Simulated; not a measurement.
# C4H5N (trans-Crotononitrile) at B3LYP/6-31G(d) (spherical functions)

What is the electronic atomisation energy of C4H5N (trans-Crotononitrile) at B3LYP/6-31G* (spherical functions)? 

The results are computed with an electronic-structure code.

42 further runs of the same task are left out: 42 set aside as unsound or not needed.

**1. The molecule**

The species is C4H5N (10 atoms), meant as a singlet with charge 0. SMILES: `C/C=C/C#N`. The shape is that of a PBE0-D4/def2-TZVP optimisation.

Bond lengths: C1–C2 1.483 Å, C2–C3 1.333 Å, C3–C4 1.421 Å, C4–N5 1.152 Å, C1–H6 1.094 Å, C1–H7 1.094 Å, C1–H8 1.091 Å, C2–H9 1.087 Å, C3–H10 1.086 Å. Some angles: C1–C2–C3 124.4°, C2–C3–C4 122.6°, C3–C4–N5 179.0°, C1–C2–H9 117.2°, C3–C2–H9 118.4°, C2–C1–H6 110.5°, C2–C1–H7 110.5°, C2–C1–H8 111.9°, C2–C3–H10 121.2°, C4–C3–H10 116.2°.

**2. The energy at B3LYP/6-31G(d) (spherical functions)**

File input.yaml:

```yaml
crystal:
  periodic: [false, false, false]
  atoms:
    - {symbol: C, position_ang: [-0.671820, -1.304830, 0.459770]}
    - {symbol: C, position_ang: [-0.394790, 0.111030, 0.117550]}
    - {symbol: C, position_ang: [0.766730, 0.556490, -0.362690]}
    - {symbol: C, position_ang: [0.990080, 1.923780, -0.677640]}
    - {symbol: N, position_ang: [1.190610, 3.028220, -0.938870]}
    - {symbol: H, position_ang: [-0.953280, -1.396560, 1.513360]}
    - {symbol: H, position_ang: [-1.519710, -1.680820, -0.121100]}
    - {symbol: H, position_ang: [0.190730, -1.945580, 0.272300]}
    - {symbol: H, position_ang: [-1.198750, 0.826070, 0.272020]}
    - {symbol: H, position_ang: [1.600210, -0.117820, -0.534690]}
basis:
  gaussian: {orbitals: 6-31G_st_-spherical.json}
magnetization: {spin_polarized: false}
hamiltonian: {xc: {name: B3LYP}}
accuracy: high
output: {orbitals: {seedname: orbitals}}
```

The basis set 6-31G* is read from a file made from the Basis Set Exchange's data (not shown).

Launch:

```
$ dft run input.yaml --threads 1 --pin off --max-ram 3480MiB --events-out events.jsonl --progress --plain --runs-dir runs
```

Standard output:

```text
Warning: RAYON_NUM_THREADS=1 ignored (pool sized by the plan → 1); use --threads N
Functional definition: B3LYP
  name "B3LYP"
  parameter a0 = 0.2
  parameter ax = 0.72
  parameter ac = 0.81
  exchange = (1 - a0 - ax)*slater_x + ax*b88_x + a0*exact_x
  correlation = (1 - ac)*vwn_rpa_c + ac*lyp_c
1905 factors; integrals over basis functions are off by at most 3.4e-9 eV
mean field evaluation 1: about -5711.5884 eV, gradient 5.3e1 eV
mean field evaluation 2: about -5705.4409 eV, gradient 7.4e1 eV
mean field evaluation 4: about -5718.1641 eV, gradient 2.4e0 eV
mean field evaluation 8: about -5718.4238 eV, gradient 1.9e-1 eV
mean field evaluation 16: about -5718.4239 eV, gradient 2.2e-5 eV
mean field -5718.42388727 eV, -210.1482017703 hartree, gradient 2.2e-8 eV, S^2 0.000000; 0 other end points of the search recorded, 0 dependent functions left out
reference -5718.42392017 eV, -210.1482029792 hartree; 18, 18 occupied and 62, 62 virtual orbitals, 1905 factors
Total energy: -5718.42392017 eV, -210.1482029792 hartree
```

Run time: 6.6 s. Hardware: 1 thread of Arm Neoverse V1, shared host; peak memory 0.25 GiB.

**3. The C atom**

File job.yaml:

```yaml
crystal:
  periodic: [false, false, false]
  atoms:
    - {symbol: C, position_ang: [0.000000, 0.000000, 0.000000]}
basis:
  gaussian: {orbitals: 6-31G_st_-spherical.json}
magnetization: {spin_polarized: true, initial_magnetization: 2}
hamiltonian: {xc: {name: B3LYP}}
accuracy: high
```

The basis set 6-31G* is read from a file made from the Basis Set Exchange's data (not shown).

Run the same way, it converges to -37.84469 Eh (log not shown).

**4. The H atom, same level**

File job.yaml:

```yaml
basis:
  gaussian:
    orbitals: "6-31G*"
crystal:
  periodic: [false, false, false]
  atoms:
    - {symbol: H, position_ang: [0.000000, 0.000000, 0.000000]}
magnetization:
  spin_polarized: true
  initial_magnetization: 1
hamiltonian:
  xc: {name: B3LYP}
accuracy: high
```

Run the same way, it converges to -0.50027 Eh (log not shown).

**5. The N atom at the same level**

File in.yaml:

```yaml
crystal:
  periodic: [false, false, false]
  atoms:
    - {symbol: "N", position_ang: [0.000000, 0.000000, 0.000000]}
basis:
  gaussian:
    orbitals: 6-31G_st_-spherical.json
accuracy: high
magnetization:
  spin_polarized: true
  initial_magnetization: 3
hamiltonian:
  xc: {name: B3LYP}
```

The basis set 6-31G* is read from a file made from the Basis Set Exchange's data (not shown).

Run the same way, it converges to -54.58288 Eh (log not shown).

**6. Outcome**

Level: B3LYP/6-31G* (spherical functions).

| quantity | value |
| --- | --- |
| molecule: total energy | -210.14820 Eh |
| molecule: HOMO energy | -7.43 eV |
| molecule: LUMO energy | -1.14 eV |
| molecule: HOMO–LUMO gap | 6.29 eV |
| C atom: total energy | -37.84469 Eh |
| C atom: ⟨S²⟩ | 2.002 |
| H atom: total energy | -0.50027 Eh |
| H atom: ⟨S²⟩ | 0.750 |
| N atom: total energy | -54.58288 Eh |
| N atom: ⟨S²⟩ | 3.752 |
| electronic atomisation energy | 45.856 eV |

**Reading.** Taking the molecule apart into free atoms costs 45.86 eV (1057 kcal/mol), before zero-point energy and without spin-orbit coupling.
